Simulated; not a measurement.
# NaSnS3: one candidate structure, part 2 of 3

Where does NaSnS3 go from the start given, hexagonal perovskite (2H) type (P6_3/mmc, No. 194)?

DFT PBE, scalar-relativistic, plane waves, PAW.

## (3) A loose first relaxation

input.yaml reads:

```yaml
crystal:
  lattice:
    - [6.7016816919, 0.0, 0.0]
    - [-3.3508408459, 5.8038265932, 0.0]
    - [0.0, 0.0, 5.7255930618]
  atoms:
    - { symbol: Na, position: [0.3333333333, 0.6666666667, 0.75] }
    - { symbol: Na, position: [0.6666666667, 0.3333333333, 0.25] }
    - { symbol: Sn, position: [0.0, 0.0, 0.5] }
    - { symbol: Sn, position: [0.0, 0.0, 0.0] }
    - { symbol: S, position: [0.146, 0.2919999999, 0.25] }
    - { symbol: S, position: [0.854, 0.146, 0.75] }
    - { symbol: S, position: [0.854, 0.7080000001, 0.75] }
    - { symbol: S, position: [0.146, 0.854, 0.25] }
    - { symbol: S, position: [0.7080000001, 0.854, 0.25] }
    - { symbol: S, position: [0.2919999999, 0.146, 0.75] }
basis:
  ecutwfc: 420
kpoints:
  mp_grid: { grid: [3, 3, 4] }
hamiltonian:
  xc: pbe
scf:
  occupations: { method: gaussian, width: 0.1 }
  lower_state_search: "off"
output:
  forces: true
  stress: true
  eigenvalues: true
relax:
  adjacent_minimum: "off"
  f_tol: 0.04
  max_steps: 70
  cell: { stress_tol: 0.4 }
```

On the command line:

```console
$ dft run input.yaml --threads 1 --pin off --max-ram 2560MiB --backend cpu --events-out ev --progress --plain --runs-dir out
```

What it wrote:

```text
Warning: RAYON_NUM_THREADS=1 ignored (pool sized by the plan → 1); use --threads N
Engine: dft, aarch64-unknown-linux-gnu
Pseudopotentials: kind: paw
Pseudopotential: Na, paw, valence charge 9, recommended cutoff 420 eV (normal), Na.paw
Pseudopotential: Sn, paw, valence charge 14, recommended cutoff 420 eV (normal), Sn.paw
Pseudopotential: S, paw, valence charge 6, recommended cutoff 420 eV (normal), S.paw
Functional definition: PBE
  parameter kappa = 0.804
  parameter beta = 0.06672455060314922
  exchange = pbe_x(kappa = kappa, mu = beta*pi^2/3)
  correlation = pbe_c(beta = beta)
Crystal: 10 atoms, lattice volume = 222.699 Å³
Basis set: ecut = 420 eV, 4411 PW (Γ), exchange–correlation on 90×90×80 points (8 copies of the dense FFT grid, shifted against one another)
Bands: 51, of which v1, the nominal top of the filled ones, is band 41 counted from 1 (40 counted from 0)
Symmetry: 24 space group operations
Space group: P63/mmc (ITA 194), of the structure as read, at distance tolerance 6.1e-5 Å
k-points: 9 of 36
Non-local potential: Na, projectors of the file, l = 0: 3, l = 1: 2, l = 2: 1
Non-local potential: Sn, projectors of the file, l = 0: 2, l = 1: 2, l = 2: 2, l = 3: 2
Non-local potential: S, projectors of the file, l = 0: 2, l = 1: 2, l = 2: 2
PAW form: soft (Blöchl's): semilocal exchange-correlation on the pseudo side does not see the compensation charge
PAW one-centre angular grid: Na, 110 points (default); XC on 64 Gauss nodes
PAW one-centre angular grid: Sn, 590 points (default); XC on 64 Gauss nodes
PAW one-centre angular grid: S, 110 points (default); XC on 64 Gauss nodes
Initial density: superposition of atomic densities (neutral atoms: chi_scale 0, normalization atom), corrected by the library's trained network
Initial wavefunctions: pseudopotential atomic-orbital guess
Functional: x = pbe(κ = 0.804, μ = 0.2195149727645171), c = pbe(β = 0.06672455060314922)
SCF iter   1: F=—  HF=-20427.366973 eV  |F-HF|=—  |Δ(HF+E_count)|=         —  Δρ=4.13e-3  dr2=4.74e-2  ethr=1.77e-3  ⟨swp⟩=8.9  Hψ=2324  notcnv=0  defer=17
preconditioner: auto → LDOS  [metal: Δε(μ)=0.081 eV  Ē_g=10.370 eV  σ=0.100 eV  W_gap=0.38  n_scr=46 (ndim 8)  ℏωp=16.9 eV  f_vac=0.087  D(μ)=2.92/eV (n_scr^D=8)  β→1.0]
SCF iter   2: F=—  HF=-20427.355186 eV  |F-HF|=—  |Δ(HF+E_count)|=   1.18e-2  Δρ=2.61e-3  dr2=4.76e-2  ethr=5.78e-5  ⟨swp⟩=3.4  Hψ=1123  notcnv=0  defer=34
SCF iter   3: F=—  HF=-20427.342683 eV  |F-HF|=—  |Δ(HF+E_count)|=   1.25e-2  Δρ=6.50e-4  dr2=2.63e-3  ethr=5.78e-5  ⟨swp⟩=2.0  Hψ=584  notcnv=0  defer=34
SCF iter   4: F=—  HF=-20427.342120 eV  |F-HF|=—  |Δ(HF+E_count)|=   5.62e-4  Δρ=1.04e-4  dr2=3.31e-5  ethr=3.21e-6  ⟨swp⟩=2.0  Hψ=583  notcnv=0  defer=34
SCF iter   5: F=—  HF=-20427.342253 eV  |F-HF|=—  |Δ(HF+E_count)|=   1.32e-4  Δρ=2.64e-5  dr2=1.01e-6  ethr=4.04e-8  ⟨swp⟩=2.0  Hψ=792  notcnv=0  defer=32
SCF iter   6: F=-20427.342255 eV  HF=-20427.342254 eV  |F-HF|=1.24e-7  |Δ(HF+E_count)|=   1.83e-6  Δρ=6.75e-6  dr2=7.11e-8  ethr=1.22e-10  ⟨swp⟩=15.9  Hψ=2739  notcnv=0
SCF 1 converged in 6 iterations: F = -20427.342255 eV  dr2 = 7.11e-8
relax step   1: F+E_penalty+E_count = -20427.34225456 eV  Δ(F+E_penalty+E_count) = +0.000e0 eV  max|allowed force component| = 8.364e0 eV/Å  Δτ_max = 0.0000 Å  P = +35.464 GPa  Ω = 222.699 Å³  (6 SCF iters, dr2 threshold 1.00e-7 eV, accepted)
Crystal: 10 atoms, lattice volume = 241.709 Å³
Basis set: ecut = 420 eV, 4725 PW (Γ), exchange–correlation on 90×90×80 points (8 copies of the dense FFT grid, shifted against one another)
Initial density: handed on by an earlier stage of this run
Initial wavefunctions: those handed on with the density
iter 1 solved again at ethr=5.26e-4 eV; its pass at ethr=3.10e-3 eV (dr2=4.32e-1 eV) is discarded
SCF iter   1: F=—  HF=-20435.360022 eV  |F-HF|=—  |Δ(HF+E_count)|=         —  Δρ=1.08e-2  dr2=4.27e-1  ethr=5.26e-4  ⟨swp⟩=2.1  Hψ=2501  notcnv=0
preconditioner: auto → LDOS  [insulator: Δε(μ)=0.121 eV  Ē_g=9.539 eV  σ=0.100 eV  W_gap=0.56  n_scr=46 (ndim 8)  ℏωp=16.2 eV  f_vac=0.082  D(μ)=7.34/eV (n_scr^D=46)  ε∞_Penn≈3.9  β→1.0]
SCF iter   2: F=—  HF=-20435.309032 eV  |F-HF|=—  |Δ(HF+E_count)|=   5.10e-2  Δρ=7.16e-3  dr2=2.46e-1  ethr=5.21e-4  ⟨swp⟩=4.1  Hψ=862  notcnv=0  defer=1
SCF iter   3: F=—  HF=-20435.252035 eV  |F-HF|=—  |Δ(HF+E_count)|=   5.70e-2  Δρ=1.41e-3  dr2=8.05e-3  ethr=3.00e-4  ⟨swp⟩=2.6  Hψ=723  notcnv=0  defer=24
SCF iter   4: F=—  HF=-20435.251256 eV  |F-HF|=—  |Δ(HF+E_count)|=   7.78e-4  Δρ=3.12e-4  dr2=3.08e-4  ethr=9.81e-6  ⟨swp⟩=2.0  Hψ=614  notcnv=0  defer=24
SCF iter   5: F=—  HF=-20435.251295 eV  |F-HF|=—  |Δ(HF+E_count)|=   3.87e-5  Δρ=7.94e-5  dr2=1.32e-5  ethr=3.76e-7  ⟨swp⟩=2.0  Hψ=629  notcnv=0  defer=24
SCF iter   6: F=-20435.251311 eV  HF=-20435.251311 eV  |F-HF|=2.58e-7  |Δ(HF+E_count)|=   1.62e-5  Δρ=2.13e-5  dr2=8.05e-7  ethr=1.22e-9  ⟨swp⟩=14.1  Hψ=2642  notcnv=0
SCF 2 converged in 6 iterations: F = -20435.251311 eV  dr2 = 8.05e-7
relax step   2: F+E_penalty+E_count = -20435.25131082 eV  Δ(F+E_penalty+E_count) = -7.909e0 eV  max|allowed force component| = 2.125e0 eV/Å  Δτ_max = 0.1704 Å  P = +9.660 GPa  Ω = 241.709 Å³  energy of the carried Pulay correction = -1.068e-2 eV  (6 SCF iters, dr2 threshold 1.00e-6 eV, accepted)
Crystal: 10 atoms, lattice volume = 251.035 Å³
Basis set: ecut = 420 eV, 4929 PW (Γ), exchange–correlation on 90×90×80 points (8 copies of the dense FFT grid, shifted against one another)
iter 1 solved again at ethr=4.91e-5 eV; its pass at ethr=3.10e-3 eV (dr2=4.03e-2 eV) is discarded
SCF iter   1: F=—  HF=-20436.422471 eV  |F-HF|=—  |Δ(HF+E_count)|=         —  Δρ=3.83e-3  dr2=4.03e-2  ethr=4.91e-5  ⟨swp⟩=2.6  Hψ=2459  notcnv=0
preconditioner: auto → LDOS  [metal: Δε(μ)=0.095 eV  Ē_g=9.189 eV  σ=0.100 eV  W_gap=0.42  n_scr=46 (ndim 8)  ℏωp=15.9 eV  f_vac=0.085  D(μ)=5.62/eV (n_scr^D=28)  β→1.0]
SCF iter   2: F=—  HF=-20436.414933 eV  |F-HF|=—  |Δ(HF+E_count)|=   7.54e-3  Δρ=2.05e-3  dr2=1.56e-2  ethr=4.91e-5  ⟨swp⟩=2.2  Hψ=789  notcnv=0
SCF iter   3: F=—  HF=-20436.411581 eV  |F-HF|=—  |Δ(HF+E_count)|=   3.35e-3  Δρ=4.83e-4  dr2=1.31e-3  ethr=1.90e-5  ⟨swp⟩=2.1  Hψ=659  notcnv=0
SCF iter   4: F=—  HF=-20436.411360 eV  |F-HF|=—  |Δ(HF+E_count)|=   2.21e-4  Δρ=1.09e-4  dr2=3.29e-5  ethr=1.60e-6  ⟨swp⟩=2.0  Hψ=597  notcnv=0
SCF iter   5: F=—  HF=-20436.411210 eV  |F-HF|=—  |Δ(HF+E_count)|=   1.50e-4  Δρ=2.99e-5  dr2=1.80e-6  ethr=4.01e-8  ⟨swp⟩=2.0  Hψ=809  notcnv=0
SCF iter   6: F=-20436.411212 eV  HF=-20436.411212 eV  |F-HF|=7.40e-8  |Δ(HF+E_count)|=   1.88e-6  Δρ=8.64e-6  dr2=1.00e-7  ethr=1.22e-9  ⟨swp⟩=10.8  Hψ=2101  notcnv=0
SCF 3 converged in 6 iterations: F = -20436.411212 eV  dr2 = 1.00e-7
relax step   3: F+E_penalty+E_count = -20436.41121205 eV  Δ(F+E_penalty+E_count) = -1.160e0 eV  max|allowed force component| = 1.007e0 eV/Å  Δτ_max = 0.0378 Å  P = +4.053 GPa  Ω = 251.035 Å³  energy of the carried Pulay correction = -1.560e-2 eV  (6 SCF iters, dr2 threshold 1.00e-6 eV, accepted)
Crystal: 10 atoms, lattice volume = 250.636 Å³
Basis set: ecut = 420 eV, 4917 PW (Γ), exchange–correlation on 90×90×80 points (8 copies of the dense FFT grid, shifted against one another)
iter 1 solved again at ethr=4.18e-5 eV; its pass at ethr=3.10e-3 eV (dr2=3.43e-2 eV) is discarded
SCF iter   1: F=—  HF=-20436.915212 eV  |F-HF|=—  |Δ(HF+E_count)|=         —  Δρ=3.73e-3  dr2=3.48e-2  ethr=4.18e-5  ⟨swp⟩=2.7  Hψ=2426  notcnv=0
preconditioner: auto → LDOS  [metal: Δε(μ)=0.050 eV  Ē_g=8.980 eV  σ=0.100 eV  W_gap=0.26  n_scr=58 (ndim 8)  ℏωp=15.9 eV  f_vac=0.082  D(μ)=6.10/eV (n_scr^D=28)  β→1.0]
SCF iter   2: F=—  HF=-20436.906281 eV  |F-HF|=—  |Δ(HF+E_count)|=   8.93e-3  Δρ=1.61e-3  dr2=4.43e-3  ethr=4.18e-5  ⟨swp⟩=2.0  Hψ=665  notcnv=0
SCF iter   3: F=—  HF=-20436.905921 eV  |F-HF|=—  |Δ(HF+E_count)|=   3.60e-4  Δρ=2.27e-4  dr2=1.90e-4  ethr=5.40e-6  ⟨swp⟩=2.0  Hψ=665  notcnv=0
SCF iter   4: F=—  HF=-20436.906524 eV  |F-HF|=—  |Δ(HF+E_count)|=   6.04e-4  Δρ=1.23e-4  dr2=6.14e-5  ethr=2.31e-7  ⟨swp⟩=2.0  Hψ=757  notcnv=0
SCF iter   5: F=-20436.906510 eV  HF=-20436.906509 eV  |F-HF|=1.36e-6  |Δ(HF+E_count)|=   1.58e-5  Δρ=2.14e-5  dr2=6.53e-7  ethr=1.22e-9  ⟨swp⟩=8.4  Hψ=2484  notcnv=0
SCF 4 converged in 5 iterations: F = -20436.906510 eV  dr2 = 6.53e-7
relax step   4: F+E_penalty+E_count = -20436.90650992 eV  Δ(F+E_penalty+E_count) = -4.953e-1 eV  max|allowed force component| = 2.949e-1 eV/Å  Δτ_max = 0.0584 Å  P = +1.110 GPa  Ω = 250.636 Å³  energy of the carried Pulay correction = -1.539e-2 eV  (5 SCF iters, dr2 threshold 1.00e-6 eV, accepted)
Crystal: 10 atoms, lattice volume = 254.339 Å³
Basis set: ecut = 420 eV, 4979 PW (Γ), exchange–correlation on 90×90×80 points (8 copies of the dense FFT grid, shifted against one another)
iter 1 solved again at ethr=6.45e-6 eV; its pass at ethr=3.10e-3 eV (dr2=5.29e-3 eV) is discarded
SCF iter   1: F=—  HF=-20436.947740 eV  |F-HF|=—  |Δ(HF+E_count)|=         —  Δρ=1.50e-3  dr2=5.32e-3  ethr=6.45e-6  ⟨swp⟩=2.1  Hψ=2405  notcnv=0
preconditioner: auto → LDOS  [metal: Δε(μ)=0.048 eV  Ē_g=8.840 eV  σ=0.100 eV  W_gap=0.25  n_scr=58 (ndim 8)  ℏωp=15.8 eV  f_vac=0.089  D(μ)=6.56/eV (n_scr^D=40)  β→1.0]
SCF iter   2: F=—  HF=-20436.946574 eV  |F-HF|=—  |Δ(HF+E_count)|=   1.17e-3  Δρ=6.73e-4  dr2=1.12e-3  ethr=6.45e-6  ⟨swp⟩=2.0  Hψ=811  notcnv=0
SCF iter   3: F=—  HF=-20436.946360 eV  |F-HF|=—  |Δ(HF+E_count)|=   2.13e-4  Δρ=1.61e-4  dr2=1.24e-4  ethr=1.36e-6  ⟨swp⟩=2.0  Hψ=811  notcnv=0
SCF iter   4: F=—  HF=-20436.947629 eV  |F-HF|=—  |Δ(HF+E_count)|=   1.27e-3  Δρ=3.74e-5  dr2=4.66e-6  ethr=1.51e-7  ⟨swp⟩=2.0  Hψ=605  notcnv=0
SCF iter   5: F=-20436.947630 eV  HF=-20436.947630 eV  |F-HF|=1.83e-7  |Δ(HF+E_count)|=   1.23e-6  Δρ=1.01e-5  dr2=2.20e-7  ethr=1.22e-9  ⟨swp⟩=9.7  Hψ=2043  notcnv=0
SCF 5 converged in 5 iterations: F = -20436.947630 eV  dr2 = 2.20e-7
relax step   5: F+E_penalty+E_count = -20436.94763049 eV  Δ(F+E_penalty+E_count) = -4.112e-2 eV  max|allowed force component| = 2.521e-2 eV/Å  Δτ_max = 0.0189 Å  P = -0.433 GPa  Ω = 254.339 Å³  energy of the carried Pulay correction = -1.730e-2 eV  (5 SCF iters, dr2 threshold 1.00e-6 eV, accepted)
Crystal: 10 atoms, lattice volume = 252.586 Å³
Basis set: ecut = 420 eV, 4919 PW (Γ), exchange–correlation on 90×90×80 points (8 copies of the dense FFT grid, shifted against one another)
iter 1 solved again at ethr=2.72e-7 eV; its pass at ethr=3.10e-3 eV (dr2=2.23e-4 eV) is discarded
SCF iter   1: F=—  HF=-20436.950374 eV  |F-HF|=—  |Δ(HF+E_count)|=         —  Δρ=2.92e-4  dr2=2.61e-4  ethr=2.72e-7  ⟨swp⟩=3.2  Hψ=2120  notcnv=0
preconditioner: auto → LDOS  [metal: Δε(μ)=0.053 eV  Ē_g=8.876 eV  σ=0.100 eV  W_gap=0.28  n_scr=58 (ndim 8)  ℏωp=15.8 eV  f_vac=0.085  D(μ)=6.49/eV (n_scr^D=40)  β→1.0]
SCF iter   2: F=—  HF=-20436.951569 eV  |F-HF|=—  |Δ(HF+E_count)|=   1.19e-3  Δρ=1.99e-4  dr2=1.28e-4  ethr=2.72e-7  ⟨swp⟩=2.0  Hψ=833  notcnv=0
SCF iter   3: F=—  HF=-20436.951528 eV  |F-HF|=—  |Δ(HF+E_count)|=   4.10e-5  Δρ=2.91e-5  dr2=5.26e-6  ethr=1.56e-7  ⟨swp⟩=2.0  Hψ=829  notcnv=0
SCF iter   4: F=-20436.951527 eV  HF=-20436.951527 eV  |F-HF|=9.92e-9  |Δ(HF+E_count)|=   9.48e-7  Δρ=7.46e-6  dr2=1.31e-7  ethr=8.49e-10  ⟨swp⟩=7.0  Hψ=2126  notcnv=0
SCF 6 converged in 4 iterations: F = -20436.951527 eV  dr2 = 1.31e-7
relax step   6: F+E_penalty+E_count = -20436.95152728 eV  Δ(F+E_penalty+E_count) = -3.897e-3 eV  max|allowed force component| = 1.217e-2 eV/Å  Δτ_max = 0.0012 Å  P = -0.110 GPa  Ω = 252.586 Å³  energy of the carried Pulay correction = -1.640e-2 eV  (4 SCF iters, dr2 threshold 6.96e-7 eV, accepted)
Basis set: ecut = 420 eV, 4919 PW (Γ), exchange–correlation on 90×90×90 points (8 copies of the dense FFT grid, shifted against one another)
Initial wavefunctions: pseudopotential atomic-orbital guess (no wavefunctions were taken with the density)
iter 1 solved again at ethr=6.37e-7 eV; its pass at ethr=3.10e-3 eV (dr2=5.22e-4 eV) is discarded
SCF iter   1: F=—  HF=-20436.961678 eV  |F-HF|=—  |Δ(HF+E_count)|=         —  Δρ=4.73e-4  dr2=3.98e-5  ethr=6.37e-7  ⟨swp⟩=3.0  Hψ=3006  notcnv=0
preconditioner: auto → LDOS  [metal: Δε(μ)=0.054 eV  Ē_g=8.876 eV  σ=0.100 eV  W_gap=0.28  n_scr=58 (ndim 8)  ℏωp=15.8 eV  f_vac=0.085  D(μ)=6.48/eV (n_scr^D=40)  β→1.0]
SCF iter   2: F=—  HF=-20436.975298 eV  |F-HF|=—  |Δ(HF+E_count)|=   1.36e-2  Δρ=8.28e-5  dr2=1.05e-5  ethr=4.85e-8  ⟨swp⟩=2.0  Hψ=827  notcnv=0
SCF iter   3: F=—  HF=-20436.975264 eV  |F-HF|=—  |Δ(HF+E_count)|=   3.44e-5  Δρ=2.64e-5  dr2=8.53e-7  ethr=1.28e-8  ⟨swp⟩=2.0  Hψ=827  notcnv=0
SCF iter   4: F=—  HF=-20436.975220 eV  |F-HF|=—  |Δ(HF+E_count)|=   4.37e-5  Δρ=4.47e-6  dr2=1.86e-8  ethr=1.04e-9  ⟨swp⟩=2.0  Hψ=827  notcnv=0
SCF iter   5: F=-20436.975221 eV  HF=-20436.975221 eV  |F-HF|=1.69e-9  |Δ(HF+E_count)|=   5.67e-7  Δρ=1.16e-6  dr2=6.28e-9  ethr=7.80e-12  ⟨swp⟩=9.4  Hψ=2145  notcnv=0
SCF 7 converged in 5 iterations: F = -20436.975221 eV  dr2 = 6.28e-9
relax step   7: F+E_penalty+E_count = -20436.97522083 eV  Δ(F+E_penalty+E_count) = -2.369e-2 eV  max|allowed force component| = 7.811e-3 eV/Å  Δτ_max = 0.0000 Å  P = -0.062 GPa  Ω = 252.586 Å³  stress off target by 1.79e-1 GPa  SCF on the basis re-selected at this cell (its energy is not comparable with the rows above)  (5 SCF iters)
basis re-selected at this cell: Δ(F+E_penalty+E_count) = -2.369e-2 eV, ΔP = +0.047 GPa vs the last step (what re-selecting the basis moved, of the pressure what is left beyond the Pulay correction that the steps carried, after the strain that the cell walked since its last selection, with what the two solves' SCF thresholds leave and, on support functions, any second-order correction that the steps lacked; it is no measure of the basis error at this ecutwfc). The dense FFT grid was sized anew with the basis: this SCF ran on 45×45×45 points, the steps before it on 45×45×40, so part of this shift can come from that change (see relax.cell in the input reference). This SCF's stress stands 1.79e-1 GPa from its target on what of the cell is left free (relax.cell.stress_tol is 4.00e-1 GPa) and its largest allowed force component is 7.81e-3 eV/Å (relax.f_tol is 4.00e-2 eV/Å): within both
SCF converged after 5 iterations
Free energy (F): -20436.975221 eV
Harris-Foulkes:  -20436.975221 eV  (|F-HF|=1.69e-9)
Internal energy: -20436.942835 eV  (E = F + TS)
E sigma→0 (E₀):  -20436.959028 eV
Entropy (-TS):   -0.032386 eV (-3.239 meV/atom)
Fermi energy:    4.647418 eV
--- Per-component energies (eV) ---
  E_band       = -775.404364
  E_kinetic    = 1250.495956
  E_local      = -6420.103390  (includes V_loc(G=0)·N_el)
  E_nonlocal   = 341.142884
  E_hartree    = 2850.727286
  E_xc         = -1419.040383
  E_vxc        = -808.985794  (∫ρ·V_xc dr)
  E_paw        = -12413.012838  (= ΣΔE_a)
  E_vpaw       = -839.406913  (= ΣTr[D̂ρ^β])
  E_aug_tail   = -0.000039  (compensation charges beyond the density's cutoff)
  E_ewald      = -4627.152312
  E_smearing   = -0.032386  (= −TS)
  E_closure    = -0.000000  (closes the sum)
  Σ components = -20436.975221   (vs F -20436.975221, Δ=0.00e0)
--- Forces (eV/Å), atoms counted from 1 ---
  atom   1  Na     0.00000000     0.00000000     0.00000000
  atom   2  Na    -0.00000000    -0.00000000    -0.00000000
  atom   3  Sn     0.00000000     0.00000000     0.00000000
  atom   4  Sn     0.00000000     0.00000000    -0.00000000
  atom   5  S      0.00000000     0.00781139    -0.00000000
  atom   6  S     -0.00676486     0.00390569    -0.00000000
  atom   7  S     -0.00000000    -0.00781139     0.00000000
  atom   8  S      0.00676486    -0.00390569     0.00000000
  atom   9  S     -0.00676486    -0.00390569     0.00000000
  atom  10  S      0.00676486     0.00390569    -0.00000000
  max |Σ_I F_I| component: 1.17e-17 eV/Å
--- Stress (GPa, compression-positive) ---
       -0.179445      -0.000000      -0.000000
       -0.000000      -0.179445       0.000000
       -0.000000       0.000000       0.172370
  P = ⅓ Tr σ = -0.0622 GPa (-0.622 kbar)
--- Band table (eV; the first three rows and the last of 9) ---
  k-point 0: bands = ["-47.3359", "-47.3359", "-19.2710", "-19.2705", "-19.2282", "-19.2282", "-19.2278", "-19.2278", "-16.8161", "-16.8161", "-16.7983", "-16.7213", "-16.7213", "-16.6901", "-16.6901", "-16.6662", "-16.6662", "-16.6121", "-8.9735", "-7.8167", "-7.0194", "-7.0194", "-6.3938", "-6.3938", "-2.7788", "-2.2324", "-0.5734", "1.1768", "1.1768", "1.5450", "1.5450", "1.7946", "1.7946", "2.7205", "3.5389", "3.5389", "4.4253", "4.4253", "4.4609", "4.8840", "4.8840", "4.9731", "5.1028", "5.9978", "7.7499", "7.7745", "9.3278", "9.6620", "9.6620", "9.6762", "10.4802"]
  k-point 1: bands = ["-47.3359", "-47.3359", "-19.2709", "-19.2705", "-19.2281", "-19.2281", "-19.2279", "-19.2279", "-16.8015", "-16.8015", "-16.7712", "-16.7335", "-16.7335", "-16.6876", "-16.6876", "-16.6716", "-16.6716", "-16.6395", "-8.8426", "-8.0406", "-6.9339", "-6.9339", "-6.4922", "-6.4922", "-2.5458", "-2.2239", "-0.3316", "1.0341", "1.0341", "1.3620", "1.3620", "1.9120", "2.3049", "2.3049", "3.5431", "3.5431", "4.4521", "4.4521", "4.5290", "4.7950", "4.7950", "4.8901", "5.1773", "6.1058", "7.7753", "8.2396", "9.1221", "9.1221", "9.5188", "9.5675", "9.9612"]
  k-point 2: bands = ["-47.3359", "-47.3359", "-19.2707", "-19.2707", "-19.2280", "-19.2280", "-19.2280", "-19.2280", "-16.7665", "-16.7665", "-16.7665", "-16.7665", "-16.7054", "-16.7054", "-16.6809", "-16.6809", "-16.6809", "-16.6809", "-8.4848", "-8.4848", "-6.7194", "-6.7194", "-6.7194", "-6.7194", "-2.2736", "-2.2736", "0.5644", "0.5644", "1.0870", "1.0870", "1.0870", "1.0870", "3.1182", "3.1182", "3.1182", "3.1182", "4.5945", "4.5945", "4.5945", "4.5945", "4.7022", "4.7022", "5.5497", "5.5497", "8.7229", "8.7229", "9.1799", "9.1799", "9.1799", "9.1799", "9.3736"]
  k-point 8: bands = ["-47.3359", "-47.3359", "-19.2707", "-19.2707", "-19.2281", "-19.2281", "-19.2281", "-19.2281", "-16.7667", "-16.7667", "-16.7665", "-16.7665", "-16.7054", "-16.7054", "-16.6809", "-16.6809", "-16.6809", "-16.6809", "-8.2110", "-8.2110", "-7.2298", "-7.2298", "-6.7429", "-6.7429", "-1.5866", "-1.5866", "1.0050", "1.0050", "1.1727", "1.1727", "1.2946", "1.2946", "2.7093", "2.7093", "2.8803", "2.8803", "3.5479", "3.5479", "3.7873", "3.7873", "3.8192", "3.8192", "6.9035", "6.9035", "8.8365", "8.8365", "9.1226", "9.1226", "10.4465", "10.4465", "11.1627"]
--- Relaxed structure (6 steps of the walk, 6 accepted, 1 SCFs on fresh bases) ---
  F+E_penalty+E_count = -20436.97522083 eV   max|allowed force component| = 7.811e-3 eV/Å   (the final SCF, on the basis selected at the relaxed cell)
  cell:  # Å, volume = 252.5859 Å³
    - [6.610273155585666, -2.8473528531093678e-11, -5.32342806548163e-33]
    - [-3.305136577768174, 5.7246644787057495, 4.136985693495289e-33]
    - [-6.0034652705828066e-33, 4.851285067137621e-34, 6.674821030074521]
  atoms:
    - { symbol: Na, position: [0.33333333333333326, 0.6666666666666666, 0.75] }
    - { symbol: Na, position: [0.6666666666666667, 0.33333333333333326, 0.24999999999999997] }
    - { symbol: Sn, position: [-3.904290564298589e-19, -7.808581128655444e-19, 0.49999999999999994] }
    - { symbol: Sn, position: [-3.9042905642985913e-19, -7.808581128655446e-19, 6.267383669441013e-34] }
    - { symbol: S, position: [0.1706919391773842, 0.34138387835476847, 0.24999999999999997] }
    - { symbol: S, position: [0.8293080608226157, 0.17069193917738423, 0.75] }
    - { symbol: S, position: [0.8293080608226157, 0.6586161216452314, 0.75] }
    - { symbol: S, position: [0.17069193917738423, 0.8293080608226157, 0.24999999999999997] }
    - { symbol: S, position: [0.6586161216452313, 0.8293080608226157, 0.24999999999999997] }
    - { symbol: S, position: [0.34138387835476847, 0.17069193917738423, 0.75] }
```

Wall time 69 s (1 thread of Arm Neoverse V1, shared host); peak memory 0.5 GiB.

Step by step:

```csv
step,E - E(step 1) (eV/cell),largest force component (eV/Å),pressure (GPa),volume (Å³)
1,0.0000,8.3644,35.46,222.70
2,-7.9091,2.1248,9.66,241.71
3,-9.0690,1.0066,4.05,251.03
4,-9.5643,0.2949,1.11,250.64
5,-9.6054,0.0252,-0.43,254.34
6,-9.6093,0.0122,-0.11,252.59
7,-9.6330,0.0078,-0.06,252.59
```

Step 1 is the start. Step 7 repeats the geometry before it on a plane-wave basis chosen anew for that cell, so its energy need not be comparable with the rows above.

|  | before | after | change |
| --- | --- | --- | --- |
| a (Å) | 6.702 | 6.610 | -1.4 % |
| b (Å) | 6.702 | 6.610 | -1.4 % |
| c (Å) | 5.726 | 6.675 | +16.6 % |
| volume (Å³/atom) | 22.27 | 25.26 | +13.4 % |
| shortest distance (Å) | 2.218 | 2.570 | +15.8 % |
| space group (0.01 Å) | P6_3/mmc | P6_3/mmc | same |

The run keeps the 24 symmetry operations of the start, so it could not have lowered the symmetry.

(Part 2 of 3 ends here.)
